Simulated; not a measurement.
# NbB3N4: one candidate of a structure search, part 3 of 4

Where does this trial cell of NbB3N4 go when cell and atoms are let free?

DFT PBE, scalar-relativistic, plane waves, PAW.

## (4) Final relaxation

The end of the coarse run is made exact in the group found at a tolerance of 0.06 Å and reduced to its primitive cell.

File input.yaml:

```yaml
crystal:
  lattice:
    - [2.6046427502, 0.0, 0.0]
    - [0.0, 2.6046427502, 0.0]
    - [0.0, 0.0, 9.7553832314]
  atoms:
    - { symbol: Nb, position: [0.0, 0.0, 0.0] }
    - { symbol: B, position: [0.0, 0.0, 0.3292149186] }
    - { symbol: B, position: [0.0, 0.0, 0.5] }
    - { symbol: B, position: [0.0, 0.0, 0.6707850814] }
    - { symbol: "N", position: [0.5, 0.5, 0.1245825384] }
    - { symbol: "N", position: [0.5, 0.5, 0.2694937554] }
    - { symbol: "N", position: [0.5, 0.5, 0.7305062446] }
    - { symbol: "N", position: [0.5, 0.5, 0.8754174616] }
basis:
  ecutwfc: 420
kpoints:
  mp_grid: { grid: [14, 14, 4] }
hamiltonian:
  xc: pbe
scf:
  occupations: { method: gaussian, width: 0.1 }
output:
  forces: true
  stress: true
  eigenvalues: true
  write_density: true
  write_potential: true
  elf: true
  volumetric_format: npy
relax:
  adjacent_minimum: "off"
  f_tol: 0.01
  max_steps: 80
  cell: { stress_tol: 0.05 }
```

Launch:

```bash
$ dft run input.yaml --threads 1 --pin off --max-ram 2048MiB --backend cpu --events-out ev --progress --plain --runs-dir out
```

What it wrote:

```text
Warning: RAYON_NUM_THREADS=1 ignored (pool sized by the plan → 1); use --threads N
Engine: dft, aarch64-unknown-linux-gnu
Pseudopotentials: kind: paw
Pseudopotential: Nb, paw, valence charge 13, recommended cutoff 420 eV (normal), Nb.paw
Pseudopotential: B, paw, valence charge 3, recommended cutoff 420 eV (normal), B.paw
Pseudopotential: N, paw, valence charge 5, recommended cutoff 420 eV (normal), N.paw
Functional definition: PBE
  parameter kappa = 0.804
  parameter beta = 0.06672455060314922
  exchange = pbe_x(kappa = kappa, mu = beta*pi^2/3)
  correlation = pbe_c(beta = beta)
Crystal: 8 atoms, lattice volume = 66.182 Å³
Basis set: ecut = 420 eV, 1309 PW (Γ), exchange–correlation on 36×36×144 points (8 copies of the dense FFT grid, shifted against one another)
Bands: 29, of which v1, the nominal top of the filled ones, is band 21 counted from 1 (20 counted from 0)
Symmetry: 16 space group operations
Space group: P4/mmm (ITA 123), of the structure as read, at distance tolerance 4.0e-5 Å
k-points: 108 of 784
Non-local potential: Nb, projectors of the file, l = 0: 3, l = 1: 2, l = 2: 2, l = 3: 1
Non-local potential: B, projectors of the file, l = 0: 2, l = 1: 2, l = 2: 1
Non-local potential: N, projectors of the file, l = 0: 2, l = 1: 2, l = 2: 1
PAW form: soft (Blöchl's): semilocal exchange-correlation on the pseudo side does not see the compensation charge
PAW one-centre angular grid: Nb, 590 points (default); XC on 64 Gauss nodes
PAW one-centre angular grid: B, 110 points (default); XC on 64 Gauss nodes
PAW one-centre angular grid: N, 110 points (default); XC on 64 Gauss nodes
Initial density: superposition of atomic densities (neutral atoms: chi_scale 0, normalization atom), corrected by the library's trained network
Initial wavefunctions: pseudopotential atomic-orbital guess
Functional: x = pbe(κ = 0.804, μ = 0.2195149727645171), c = pbe(β = 0.06672455060314922)
SCF iter   1: F=—  HF=-6550.202563 eV  |F-HF|=—  |Δ(HF+E_count)|=         —  Δρ=1.62e-2  dr2=9.24e-1  ethr=1.77e-3  ⟨swp⟩=5.5  Hψ=14048  notcnv=0  defer=80
preconditioner: auto → Kerker (q_TF=auto, 2.529 Å⁻¹)  [metal: Δε(μ)=0.004 eV  Ē_g=11.262 eV  σ=0.100 eV  W_gap=0.02  n_scr=18 (ndim 8)  ℏωp=26.6 eV  f_vac=0.000  D(μ)=3.04/eV (n_scr^D=28)]
SCF iter   2: F=—  HF=-6550.168059 eV  |F-HF|=—  |Δ(HF+E_count)|=   3.45e-2  Δρ=8.97e-3  dr2=3.59e-1  ethr=1.77e-3  ⟨swp⟩=1.0  Hψ=3996  notcnv=0  defer=84
SCF iter   3: F=—  HF=-6550.147616 eV  |F-HF|=—  |Δ(HF+E_count)|=   2.04e-2  Δρ=1.57e-3  dr2=1.05e-2  ethr=8.54e-4  ⟨swp⟩=1.6  Hψ=3019  notcnv=0  defer=87
SCF iter   4: F=—  HF=-6550.146679 eV  |F-HF|=—  |Δ(HF+E_count)|=   9.37e-4  Δρ=6.79e-4  dr2=1.10e-3  ethr=2.51e-5  ⟨swp⟩=1.6  Hψ=3309  notcnv=0  defer=93
SCF iter   5: F=—  HF=-6550.146572 eV  |F-HF|=—  |Δ(HF+E_count)|=   1.07e-4  Δρ=3.63e-4  dr2=7.04e-5  ethr=2.63e-6  ⟨swp⟩=2.0  Hψ=4001  notcnv=0  defer=93
SCF iter   6: F=—  HF=-6550.146577 eV  |F-HF|=—  |Δ(HF+E_count)|=   5.55e-6  Δρ=8.51e-5  dr2=4.02e-6  ethr=1.68e-7  ⟨swp⟩=2.1  Hψ=4684  notcnv=0  defer=156
SCF iter   7: F=—  HF=-6550.146577 eV  |F-HF|=—  |Δ(HF+E_count)|=   1.14e-7  Δρ=1.62e-5  dr2=5.18e-7  ethr=9.58e-9  ⟨swp⟩=2.4  Hψ=4617  notcnv=0  defer=156
SCF iter   8: F=-6550.146577 eV  HF=-6550.146577 eV  |F-HF|=3.11e-8  |Δ(HF+E_count)|=   1.90e-9  Δρ=5.00e-6  dr2=4.33e-8  ethr=2.38e-10  ⟨swp⟩=13.1  Hψ=20587  notcnv=0
SCF 1 converged in 8 iterations: F = -6550.146577 eV  dr2 = 4.33e-8
relax step   1: F+E_penalty+E_count = -6550.14657699 eV  Δ(F+E_penalty+E_count) = +0.000e0 eV  max|allowed force component| = 3.272e-1 eV/Å  Δτ_max = 0.0000 Å  P = -0.478 GPa  Ω = 66.182 Å³  (8 SCF iters, dr2 threshold 1.00e-7 eV, accepted)
Crystal: 8 atoms, lattice volume = 66.085 Å³
Basis set: ecut = 420 eV, 1325 PW (Γ), exchange–correlation on 36×36×144 points (8 copies of the dense FFT grid, shifted against one another)
Initial density: handed on by an earlier stage of this run
Initial wavefunctions: those handed on with the density
iter 1 solved again at ethr=1.19e-4 eV; its pass at ethr=3.10e-3 eV (dr2=5.00e-2 eV) is discarded
SCF iter   1: F=—  HF=-6550.157768 eV  |F-HF|=—  |Δ(HF+E_count)|=         —  Δρ=4.54e-3  dr2=4.88e-2  ethr=1.19e-4  ⟨swp⟩=1.7  Hψ=16846  notcnv=0
preconditioner: auto → Kerker (q_TF=auto, 2.530 Å⁻¹)  [metal: Δε(μ)=0.004 eV  Ē_g=11.330 eV  σ=0.100 eV  W_gap=0.02  n_scr=18 (ndim 8)  ℏωp=26.6 eV  f_vac=0.000  D(μ)=2.41/eV (n_scr^D=20)]
SCF iter   2: F=—  HF=-6550.154183 eV  |F-HF|=—  |Δ(HF+E_count)|=   3.58e-3  Δρ=2.09e-3  dr2=1.56e-2  ethr=1.16e-4  ⟨swp⟩=1.0  Hψ=3132  notcnv=0
SCF iter   3: F=—  HF=-6550.152748 eV  |F-HF|=—  |Δ(HF+E_count)|=   1.44e-3  Δρ=5.52e-4  dr2=8.37e-4  ethr=3.70e-5  ⟨swp⟩=1.0  Hψ=3132  notcnv=0
SCF iter   4: F=—  HF=-6550.152676 eV  |F-HF|=—  |Δ(HF+E_count)|=   7.18e-5  Δρ=2.28e-4  dr2=6.92e-5  ethr=1.99e-6  ⟨swp⟩=2.0  Hψ=3332  notcnv=0
SCF iter   5: F=—  HF=-6550.152733 eV  |F-HF|=—  |Δ(HF+E_count)|=   5.69e-5  Δρ=7.52e-5  dr2=5.30e-6  ethr=1.65e-7  ⟨swp⟩=2.3  Hψ=4552  notcnv=0
SCF iter   6: F=-6550.152732 eV  HF=-6550.152732 eV  |F-HF|=1.93e-7  |Δ(HF+E_count)|=   3.74e-7  Δρ=1.59e-5  dr2=3.52e-7  ethr=1.90e-9  ⟨swp⟩=11.1  Hψ=23301  notcnv=0
SCF 2 converged in 6 iterations: F = -6550.152732 eV  dr2 = 3.52e-7
relax step   2: F+E_penalty+E_count = -6550.15273223 eV  Δ(F+E_penalty+E_count) = -6.155e-3 eV  max|allowed force component| = 2.392e-1 eV/Å  Δτ_max = 0.0123 Å  P = -0.307 GPa  Ω = 66.085 Å³  energy of the carried Pulay correction = +3.560e-4 eV  (6 SCF iters, dr2 threshold 8.00e-7 eV, accepted)
Crystal: 8 atoms, lattice volume = 66.055 Å³
iter 1 solved again at ethr=8.67e-6 eV; its pass at ethr=3.10e-3 eV (dr2=3.64e-3 eV) is discarded
SCF iter   1: F=—  HF=-6550.156370 eV  |F-HF|=—  |Δ(HF+E_count)|=         —  Δρ=1.47e-3  dr2=3.71e-3  ethr=8.67e-6  ⟨swp⟩=2.1  Hψ=16837  notcnv=0
preconditioner: auto → Kerker (q_TF=auto, 2.530 Å⁻¹)  [metal: Δε(μ)=0.013 eV  Ē_g=11.340 eV  σ=0.100 eV  W_gap=0.07  n_scr=18 (ndim 8)  ℏωp=26.6 eV  f_vac=0.000  D(μ)=2.58/eV (n_scr^D=20)]
SCF iter   2: F=—  HF=-6550.156084 eV  |F-HF|=—  |Δ(HF+E_count)|=   2.86e-4  Δρ=6.91e-4  dr2=1.01e-3  ethr=8.67e-6  ⟨swp⟩=1.0  Hψ=3132  notcnv=0
SCF iter   3: F=—  HF=-6550.155977 eV  |F-HF|=—  |Δ(HF+E_count)|=   1.07e-4  Δρ=1.87e-4  dr2=5.94e-5  ethr=2.42e-6  ⟨swp⟩=1.0  Hψ=3135  notcnv=0
SCF iter   4: F=—  HF=-6550.156020 eV  |F-HF|=—  |Δ(HF+E_count)|=   4.31e-5  Δρ=5.57e-5  dr2=5.15e-6  ethr=1.41e-7  ⟨swp⟩=2.1  Hψ=3712  notcnv=0
iter 5 did not close the SCF: its close was put off for the readings that it lacked (scf_convergence_deferred on its scf_iter line)
SCF iter   5: F=-6550.156020 eV  HF=-6550.156020 eV  |F-HF|=2.46e-7  |Δ(HF+E_count)|=   2.06e-7  Δρ=2.29e-5  dr2=4.48e-7  ethr=1.23e-8  ⟨swp⟩=2.0  Hψ=4427  notcnv=0
SCF iter   6: F=-6550.156020 eV  HF=-6550.156020 eV  |F-HF|=4.13e-8  |Δ(HF+E_count)|=   4.07e-8  Δρ=5.10e-6  dr2=5.60e-8  ethr=1.07e-9  ⟨swp⟩=7.1  Hψ=19511  notcnv=0
the search or the solves at the SCF's close seem to have found levels that the self-consistency loop had missed (the run counts 2). By its estimate they hold under 1e-12 electrons; where the run keeps them, the occupations were computed again with them
SCF 3 converged in 6 iterations: F = -6550.156020 eV  dr2 = 5.60e-8
relax step   3: F+E_penalty+E_count = -6550.15601997 eV  Δ(F+E_penalty+E_count) = -3.288e-3 eV  max|allowed force component| = 9.250e-2 eV/Å  Δτ_max = 0.0049 Å  P = -0.014 GPa  Ω = 66.055 Å³  energy of the carried Pulay correction = +4.649e-4 eV  (6 SCF iters, dr2 threshold 8.00e-7 eV, accepted)
[... 12 lines left out ...]
relax step   4: F+E_penalty+E_count = -6550.15634272 eV  Δ(F+E_penalty+E_count) = -3.228e-4 eV  max|allowed force component| = 3.045e-2 eV/Å  Δτ_max = 0.0014 Å  P = +0.075 GPa  Ω = 66.056 Å³  energy of the carried Pulay correction = +4.617e-4 eV  (6 SCF iters, dr2 threshold 5.35e-7 eV, accepted)
[... 11 lines left out ...]
relax step   5: F+E_penalty+E_count = -6550.15629051 eV  Δ(F+E_penalty+E_count) = +5.222e-5 eV  max|allowed force component| = 1.822e-2 eV/Å  Δτ_max = 0.0022 Å  P = +0.142 GPa  Ω = 66.079 Å³  energy of the carried Pulay correction = +3.797e-4 eV  (6 SCF iters, dr2 threshold 5.80e-8 eV, accepted)
[... 11 lines left out ...]
relax step   6: F+E_penalty+E_count = -6550.15625028 eV  Δ(F+E_penalty+E_count) = +4.023e-5 eV  max|allowed force component| = 1.812e-3 eV/Å  Δτ_max = 0.0010 Å  P = -0.002 GPa  Ω = 66.100 Å³  energy of the carried Pulay correction = +2.998e-4 eV  (6 SCF iters, dr2 threshold 1.19e-7 eV, accepted)
Initial wavefunctions: pseudopotential atomic-orbital guess (no wavefunctions were taken with the density)
iter 1 solved again at ethr=9.51e-8 eV; its pass at ethr=3.10e-3 eV (dr2=3.99e-5 eV) is discarded
SCF iter   1: F=—  HF=-6550.155712 eV  |F-HF|=—  |Δ(HF+E_count)|=         —  Δρ=4.05e-5  dr2=1.29e-7  ethr=9.51e-8  ⟨swp⟩=3.0  Hψ=21983  notcnv=0
preconditioner: auto → Kerker (q_TF=auto, 2.530 Å⁻¹)  [metal: Δε(μ)=0.007 eV  Ē_g=11.338 eV  σ=0.100 eV  W_gap=0.04  n_scr=18 (ndim 8)  ℏωp=26.6 eV  f_vac=0.000  D(μ)=2.54/eV (n_scr^D=20)]
SCF iter   2: F=—  HF=-6550.155758 eV  |F-HF|=—  |Δ(HF+E_count)|=   4.63e-5  Δρ=2.19e-5  dr2=3.36e-8  ethr=3.08e-10  ⟨swp⟩=2.3  Hψ=5155  notcnv=0
SCF iter   3: F=—  HF=-6550.155758 eV  |F-HF|=—  |Δ(HF+E_count)|=   2.70e-7  Δρ=1.25e-6  dr2=5.37e-10  ethr=7.99e-11  ⟨swp⟩=2.0  Hψ=4965  notcnv=0
SCF iter   4: F=—  HF=-6550.155758 eV  |F-HF|=—  |Δ(HF+E_count)|=  5.43e-10  Δρ=3.95e-7  dr2=1.18e-10  ethr=1.28e-12  ⟨swp⟩=2.7  Hψ=5221  notcnv=0
iter 5 did not close the SCF: its close was put off for the readings that it lacked (scf_convergence_deferred on its scf_iter line)
SCF iter   5: F=-6550.155758 eV  HF=-6550.155758 eV  |F-HF|=5.46e-12  |Δ(HF+E_count)|=  4.18e-11  Δρ=4.96e-8  dr2=5.39e-12  ethr=1.00e-12  ⟨swp⟩=1.0  Hψ=3132  notcnv=0
SCF iter   6: F=-6550.155758 eV  HF=-6550.155758 eV  |F-HF|=1.82e-12  |Δ(HF+E_count)|=    0.00e0  Δρ=2.24e-8  dr2=2.80e-13  ethr=1.00e-12  ⟨swp⟩=4.2  Hψ=12490  notcnv=0
SCF 7 converged in 6 iterations: F = -6550.155758 eV  dr2 = 2.80e-13
relax step   7: F+E_penalty+E_count = -6550.15575836 eV  Δ(F+E_penalty+E_count) = +4.919e-4 eV  max|allowed force component| = 1.984e-3 eV/Å  Δτ_max = 0.0000 Å  P = -0.014 GPa  Ω = 66.100 Å³  stress off target by 3.57e-2 GPa  SCF on the basis re-selected at this cell (its energy is not comparable with the rows above)  (6 SCF iters)
basis re-selected at this cell: Δ(F+E_penalty+E_count) = +4.919e-4 eV, ΔP = -0.011 GPa vs the last step (what re-selecting the basis moved, of the pressure what is left beyond the Pulay correction that the steps carried, after the strain that the cell walked since its last selection, with what the two solves' SCF thresholds leave and, on support functions, any second-order correction that the steps lacked; it is no measure of the basis error at this ecutwfc). This SCF's stress stands 3.57e-2 GPa from its target on what of the cell is left free (relax.cell.stress_tol is 5.00e-2 GPa) and its largest allowed force component is 1.98e-3 eV/Å (relax.f_tol is 1.00e-2 eV/Å): within both
SCF converged after 6 iterations
Free energy (F): -6550.155758 eV
Harris-Foulkes:  -6550.155758 eV  (|F-HF|=1.82e-12)
Internal energy: -6550.143038 eV  (E = F + TS)
E sigma→0 (E₀):  -6550.149398 eV
Entropy (-TS):   -0.012721 eV (-1.590 meV/atom)
Fermi energy:    12.307634 eV
--- Per-component energies (eV) ---
  E_band       = -34.516425
  E_kinetic    = 1053.017095
  E_local      = -3332.211389  (includes V_loc(G=0)·N_el)
  E_nonlocal   = 338.766905
  E_hartree    = 1362.087207
  E_xc         = -508.497923
  E_vxc        = -628.394747  (∫ρ·V_xc dr)
  E_paw        = -3816.236997  (= ΣΔE_a)
  E_vpaw       = -189.869086  (= ΣTr[D̂ρ^β])
  E_aug_tail   = 0.000365  (compensation charges beyond the density's cutoff)
  E_ewald      = -1647.068300
  E_smearing   = -0.012721  (= −TS)
  E_closure    = -0.000000  (closes the sum)
  Σ components = -6550.155758   (vs F -6550.155758, Δ=0.00e0)
--- Forces (eV/Å), atoms counted from 1 ---
  atom   1  Nb    -0.00000000     0.00000000     0.00000000
  atom   2  B      0.00000000     0.00000000     0.00132106
  atom   3  B      0.00000000     0.00000000     0.00000000
  atom   4  B      0.00000000     0.00000000    -0.00132106
  atom   5  N      0.00000000     0.00000000    -0.00198360
  atom   6  N      0.00000000     0.00000000     0.00105391
  atom   7  N      0.00000000     0.00000000    -0.00105391
  atom   8  N      0.00000000     0.00000000     0.00198360
  max |Σ_I F_I| component: 2.17e-19 eV/Å
--- Stress (GPa, compression-positive) ---
       -0.002549       0.000000       0.000000
        0.000000      -0.002549       0.000000
        0.000000       0.000000      -0.035683
  P = ⅓ Tr σ = -0.0136 GPa (-0.136 kbar)
--- Band table (eV; the first three rows and the last of 108) ---
  k-point 0: bands = ["-42.8607", "-19.1220", "-17.9347", "-17.9347", "-8.5162", "-8.1234", "-2.5804", "-1.0830", "1.3884", "4.8048", "5.2640", "8.0305", "8.0305", "8.3693", "8.4492", "8.4492", "9.1223", "10.9186", "11.4764", "11.4764", "12.6047", "12.6047", "14.5285", "15.1320", "17.3712", "17.8260", "17.8260", "18.6636", "18.8531"]
  k-point 1: bands = ["-42.8607", "-19.1220", "-17.9347", "-17.9347", "-8.5121", "-8.1288", "-2.5129", "-1.2555", "1.7589", "3.8046", "6.2676", "8.0233", "8.0233", "8.3693", "8.4613", "8.4613", "8.7300", "11.0291", "11.4424", "11.4424", "12.6489", "12.6489", "14.5208", "15.1363", "17.3712", "17.6644", "17.6644", "18.7990", "19.0873"]
  k-point 2: bands = ["-42.8607", "-19.1220", "-17.9347", "-17.9347", "-8.5080", "-8.1343", "-2.4302", "-1.4282", "2.4359", "2.9047", "7.0437", "8.0164", "8.0164", "8.1645", "8.3693", "8.4728", "8.4728", "11.1185", "11.4104", "11.4104", "12.6912", "12.6912", "14.5133", "15.1408", "17.3712", "17.5389", "17.5389", "18.9518", "19.2982"]
  k-point 107: bands = ["-42.2270", "-19.7599", "-19.7599", "-18.3569", "-6.1696", "-5.8635", "-0.5846", "2.1319", "3.4830", "3.4830", "4.2311", "4.2311", "5.3862", "6.6807", "6.6807", "7.2637", "7.5251", "8.4192", "9.1944", "9.1944", "11.6998", "11.8403", "12.1953", "12.1953", "15.4297", "16.2734", "18.2244", "18.2244", "18.6175"]
--- Relaxed structure (6 steps of the walk, 6 accepted, 1 SCFs on fresh bases) ---
  F+E_penalty+E_count = -6550.15575836 eV   max|allowed force component| = 1.984e-3 eV/Å   (the final SCF, on the basis selected at the relaxed cell)
  cell:  # Å, volume = 66.1003 Å³
    - [2.5963300699131655, 8.526048483807311e-35, 0.0]
    - [8.526048483807311e-35, 2.5963300699131655, 0.0]
    - [0.0, 0.0, 9.805820484236076]
  atoms:
    - { symbol: Nb, position: [-3.800368717991842e-34, 1.8684123233524398e-36, -2.778471503292009e-21] }
    - { symbol: B, position: [5.668419995484697e-35, -1.5344449032363034e-37, 0.32991977647766896] }
    - { symbol: B, position: [5.009150255882464e-34, -8.033270375766528e-37, 0.5] }
    - { symbol: B, position: [5.653978161101297e-35, -1.3087912409956705e-36, 0.6700802235223311] }
    - { symbol: N, position: [0.5, 0.5, 0.12507760206770716] }
    - { symbol: N, position: [0.5, 0.5, 0.2680832610458249] }
    - { symbol: N, position: [0.5, 0.5, 0.7319167389541753] }
    - { symbol: N, position: [0.5, 0.5, 0.874922397932293] }
```

Run time: 71 s. Hardware: 1 thread of Arm Neoverse V2, shared host; peak memory 0.46 GiB.

The steps of the relaxation:

| step | energy from step 1 (eV/cell) | largest force component (eV/Å) | pressure (GPa) | volume (Å³) |
| --- | --- | --- | --- | --- |
| 1 | 0.0000 | 0.3272 | -0.48 | 66.18 |
| 2 | -0.0062 | 0.2392 | -0.31 | 66.09 |
| 3 | -0.0094 | 0.0925 | -0.01 | 66.06 |
| 4 | -0.0098 | 0.0305 | 0.07 | 66.06 |
| 5 | -0.0097 | 0.0182 | 0.14 | 66.08 |
| 6 | -0.0097 | 0.0018 | 0.00 | 66.10 |
| 7 | -0.0092 | 0.0020 | -0.01 | 66.10 |

Step 1 is the start. Step 7 repeats the geometry before it on a plane-wave basis chosen anew for that cell, so its energy need not be comparable with the rows above.

|  | before | after | change |
| --- | --- | --- | --- |
| a (Å) | 2.605 | 2.596 | -0.3 % |
| b (Å) | 2.605 | 2.596 | -0.3 % |
| c (Å) | 9.755 | 9.806 | +0.5 % |
| volume (Å³/atom) | 8.27 | 8.26 | -0.1 % |
| shortest distance (Å) | 1.414 | 1.402 | -0.8 % |
| space group (0.01 Å) | P4/mmm | P4/mmm | same |

The run keeps the 16 symmetry operations of the start, so it could not have lowered the symmetry.

Density in a lattice plane of the grid's cell (edges 2.60 and 9.81 Å, at 0.000 of the third edge), which holds Nb and B.

Ten even steps from ' ' (0.11 e/Å³) to '@' (4.89 e/Å³):
```
@@++..  ..++
..          
            
            
            
            
            
::..      ..
::..      ..
            
::..      ..
::..      ..
            
            
            
            
            
..          
@@++..  ..++
%%@@::  ::@@
```
Columns run along the first of these edges and rows up along the second, over one cell in 6 and 20 even steps from the bottom left corner. Atoms in the plane (fractional): Nb at (1.00, 1.00), B at (0.00, 0.33), B at (0.00, 0.50), B at (0.00, 0.67).

ELF in the same plane.

Values, 12 rows by 6 columns:
```
0.68 0.39 0.12 0.17 0.12 0.39
0.07 0.06 0.06 0.06 0.06 0.06
0.50 0.43 0.17 0.08 0.17 0.43
0.01 0.17 0.29 0.12 0.29 0.17
0.98 0.94 0.56 0.16 0.56 0.94
0.00 0.12 0.50 0.40 0.50 0.12
0.98 0.94 0.56 0.16 0.56 0.94
0.01 0.17 0.29 0.12 0.29 0.17
0.50 0.43 0.17 0.08 0.17 0.43
0.07 0.06 0.06 0.06 0.06 0.06
0.68 0.39 0.12 0.17 0.12 0.39
0.04 0.70 0.57 0.26 0.57 0.70
```
Columns run along the first of these edges and rows up along the second, over one cell in 6 and 12 even steps from the bottom left corner. Atoms in the plane (fractional): Nb at (1.00, 1.00), B at (0.00, 0.33), B at (0.00, 0.50), B at (0.00, 0.67).

Both are smooth fields of the valence electrons: close to the nuclei they are not physical.

Maxima of ELF outside the ion cores: 0.99 on the B–B line, 0.8 Å from B; 0.87 on the N–B line, 0.7 Å from N; 0.86 in the shell around N, 0.6 Å from N.

[end of part 3 of 4]
